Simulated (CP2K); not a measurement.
**Si2H4OF2 (SMILES O[SiH](F)[SiH2]F): PM3**

What is the energy change on altering one bond length of Si2H4OF2 at PM3? 

The results are computed with CP2K 2026.2.

## Step 1: The system as given

Si2H4OF2 has 9 atoms, charge 0, and is taken as a singlet. SMILES: `O[SiH](F)[SiH2]F`. The coordinates come from a PBE0-D4/def2-TZVP relaxation. This is one conformer, not always the lowest.

Bond lengths: O1–Si2 1.634 Å, Si2–F3 1.601 Å, Si2–Si4 2.358 Å, Si4–F5 1.612 Å, O1–H6 0.959 Å, Si2–H7 1.480 Å, Si4–H8 1.485 Å, Si4–H9 1.487 Å. Some angles: O1–Si2–F3 110.8°, O1–Si2–Si4 109.5°, F3–Si2–Si4 107.8°, Si2–Si4–F5 106.0°, O1–Si2–H7 106.2°, F3–Si2–H7 107.1°, Si4–Si2–H7 115.4°, Si2–O1–H6 118.4°, Si2–Si4–H8 114.0°, Si2–Si4–H9 111.6°.

## Step 2: The energy at PM3

run.inp reads:

```
&GLOBAL
   PROJECT_NAME run
   RUN_TYPE ENERGY
   PRINT_LEVEL MEDIUM
&END GLOBAL

&FORCE_EVAL
   METHOD Quickstep
   &DFT
      CHARGE 0
      MULTIPLICITY 1
      &QS
         METHOD PM3
         EPS_DEFAULT 1.0E-10
         &SE
            &COULOMB
               CUTOFF [angstrom] 50
               RC_RANGE [angstrom] 0
            &END COULOMB
            &EXCHANGE
               CUTOFF [angstrom] 50
               RC_RANGE [angstrom] 0
            &END EXCHANGE
         &END SE
      &END QS
      &POISSON
         PERIODIC NONE
         POISSON_SOLVER ANALYTIC
      &END POISSON
      &SCF
         SCF_GUESS ATOMIC
         EPS_SCF 1.0E-06
         MAX_SCF 30
         &OT ON
            MINIMIZER DIIS
            PRECONDITIONER FULL_ALL
         &END OT
         &OUTER_SCF
            EPS_SCF 1.0E-06
            MAX_SCF 10
         &END OUTER_SCF
      &END SCF
      &PRINT
         &MOMENTS
            PERIODIC F
            REFERENCE COM
            MAX_MOMENT 1
         &END MOMENTS
         &MO_CUBES
            NLUMO 3
            NHOMO -1
            WRITE_CUBE F
         &END MO_CUBES
         &HIRSHFELD OFF
         &END HIRSHFELD
      &END PRINT
   &END DFT
   &SUBSYS
      &CELL
         ABC [angstrom] 12.4 12.3 12.1
         PERIODIC NONE
      &END CELL
      &COORD
         O      0.844300     1.766700    -0.485000
         Si     0.969400     0.137800    -0.453100
         F      0.986700    -0.459700    -1.938500
         Si    -0.894000    -0.772400     0.668300
         F     -2.133900     0.202600     0.333800
         H     -0.014200     2.154900    -0.665100
         H      2.284600    -0.163900     0.153800
         H     -1.253000    -2.143900     0.226600
         H     -0.701500    -0.768300     2.142300
      &END COORD
      &TOPOLOGY
         &CENTER_COORDINATES
         &END CENTER_COORDINATES
      &END TOPOLOGY
   &END SUBSYS
&END FORCE_EVAL
```

Started as:

```sh
$ OMP_NUM_THREADS=1 cp2k.psmp -i run.inp > run.out 2>&1
```

Standard output:

```text
CP2K| version string:                                       CP2K version 2026.2
[...]
 GLOBAL| Method name                                                        CP2K
[...]
 GLOBAL| Run type                                                         ENERGY
[...]
                             - Atoms:                                          9
[...]
                             - Spherical basis functions:                     24
[...]
 Number of electrons:                                                         32
[...]
     1 OT DIIS     0.15E+00    0.0     0.28579252       -46.9232200412 -4.69E+01
[...]
     6 OT DIIS     0.15E+00    0.0     0.00000069       -50.9048613033 -5.19E-10
  *** SCF run converged in     6 steps ***
  Core-core repulsion energy [eV]:                           1933.10992909822789
  Core Hamiltonian energy [eV]:                             -2346.80800094599772
  Two-electron integral energy [eV]:                        -1942.98729848352582
  Electronic energy [eV]:                                   -3318.30165018776097
  Total energy [eV]:                                        -1385.19172108953285
  Atomic reference energy [eV]:                              1374.90517000063574
  Heat of formation [kcal/mol]:                              -237.21352220516619
[...]
 SE_DIPOLE| Moment [Debye]         -0.00982608       0.51974487      -0.82899751
 SE_DIPOLE| Derivative [a.u.]       0.00000000       0.00000000       0.00000000
 *** WARNING in qs_scf_post_se.F:140 :: Printing of MO cube files not ***
 *** implemented for Semi-Empirical method.                           ***
 ENERGY| Total FORCE_EVAL ( QS ) energy [hartree]            -50.904861303324914
[...]
```

Run time: 0.42 s. Hardware: 1 thread of Arm Neoverse V2, shared host.

## Step 3: The distorted shape

job.inp reads:

```
&GLOBAL
 PROJECT_NAME job
 RUN_TYPE ENERGY
 PRINT_LEVEL MEDIUM
&END GLOBAL

&FORCE_EVAL
 METHOD Quickstep
 &DFT
  &QS
   METHOD PM3
   EPS_DEFAULT 1.0E-10
   &SE
    &COULOMB
     CUTOFF [angstrom] 50
     RC_RANGE [angstrom] 0
    &END COULOMB
    &EXCHANGE
     CUTOFF [angstrom] 50
     RC_RANGE [angstrom] 0
    &END EXCHANGE
   &END SE
  &END QS
  &POISSON
   PERIODIC NONE
   POISSON_SOLVER ANALYTIC
  &END POISSON
  &SCF
   SCF_GUESS ATOMIC
   EPS_SCF 1.0E-06
   MAX_SCF 30
   &OT
    MINIMIZER DIIS
    PRECONDITIONER FULL_ALL
   &END OT
   &OUTER_SCF
    EPS_SCF 1.0E-06
    MAX_SCF 10
   &END OUTER_SCF
  &END SCF
  ! extra output
  &PRINT
   &MOMENTS
    PERIODIC F
    REFERENCE COM
    MAX_MOMENT 1
   &END MOMENTS
   &MO_CUBES
    NLUMO 3
    NHOMO -1
    WRITE_CUBE F
   &END MO_CUBES
   &HIRSHFELD OFF
   &END HIRSHFELD
  &END PRINT
 &END DFT
 &SUBSYS
  &CELL
   ABC 12.6 12.3 12.1
   PERIODIC NONE
  &END CELL
  &COORD
   O      0.647016     1.811956    -0.576037
   Si     0.772116     0.183056    -0.544137
   F      0.789416    -0.414444    -2.029537
   Si    -1.091284    -0.727144     0.577263
   F     -2.331184     0.247856     0.242763
   H     -0.211484     2.200156    -0.756137
   H      2.284600    -0.163900     0.153800
   H     -1.450284    -2.098644     0.135563
   H     -0.898784    -0.723044     2.051263
  &END COORD
  &TOPOLOGY
   &CENTER_COORDINATES
   &END CENTER_COORDINATES
  &END TOPOLOGY
 &END SUBSYS
&END FORCE_EVAL
```

Started as:

```sh
$ OMP_NUM_THREADS=1 cp2k.psmp job.inp > job.out
```

Standard output:

```text
CP2K| version string:                                       CP2K version 2026.2
[...]
 GLOBAL| Method name                                                        CP2K
[...]
 GLOBAL| Run type                                                         ENERGY
[...]
                             - Atoms:                                          9
[...]
                             - Spherical basis functions:                     24
[...]
 Number of electrons:                                                         32
[...]
     1 OT DIIS     0.15E+00    0.0     0.28495982       -46.9307065980 -4.69E+01
[...]
     6 OT DIIS     0.15E+00    0.0     0.00000067       -50.8959917795 -4.98E-10
  *** SCF run converged in     6 steps ***
  Core-core repulsion energy [eV]:                           1925.26794007903572
  Core Hamiltonian energy [eV]:                             -2346.72398458303996
  Two-electron integral energy [eV]:                        -1926.98864913690227
  Electronic energy [eV]:                                   -3310.21830915149121
  Total energy [eV]:                                        -1384.95036907245549
  Atomic reference energy [eV]:                              1374.90517000063574
  Heat of formation [kcal/mol]:                              -231.64781203005904
[...]
 SE_DIPOLE| Moment [Debye]          0.03923199       0.49842273      -0.80100065
 SE_DIPOLE| Derivative [a.u.]       0.00000000       0.00000000       0.00000000
 *** WARNING in qs_scf_post_se.F:140 :: Printing of MO cube files not ***
 *** implemented for Semi-Empirical method.                           ***
 ENERGY| Total FORCE_EVAL ( QS ) energy [hartree]            -50.895991779512762
[...]
```

It took 0.42 s on 1 thread of Arm Neoverse V2, shared host.

## Step 4: Summary of results

At PM3:

| quantity | value |
| --- | --- |
| first shape: total energy | -50.90486 Eh |
| first shape: dipole moment | 0.98 D |
| first shape: heat of formation | -237.2 kcal/mol |
| distorted shape: total energy | -50.89599 Eh |
| distorted shape: dipole moment | 0.94 D |
| distorted shape: heat of formation | -231.6 kcal/mol |
| energy change with the Si2–H7 bond stretched from 1.480 to 1.702 Å | 0.241 eV |

With the Si2–H7 bond stretched from 1.480 to 1.702 Å the energy rises by 0.24 eV (5.6 kcal/mol). The first shape isn't relaxed at this level, so the change isn't measured from a minimum.
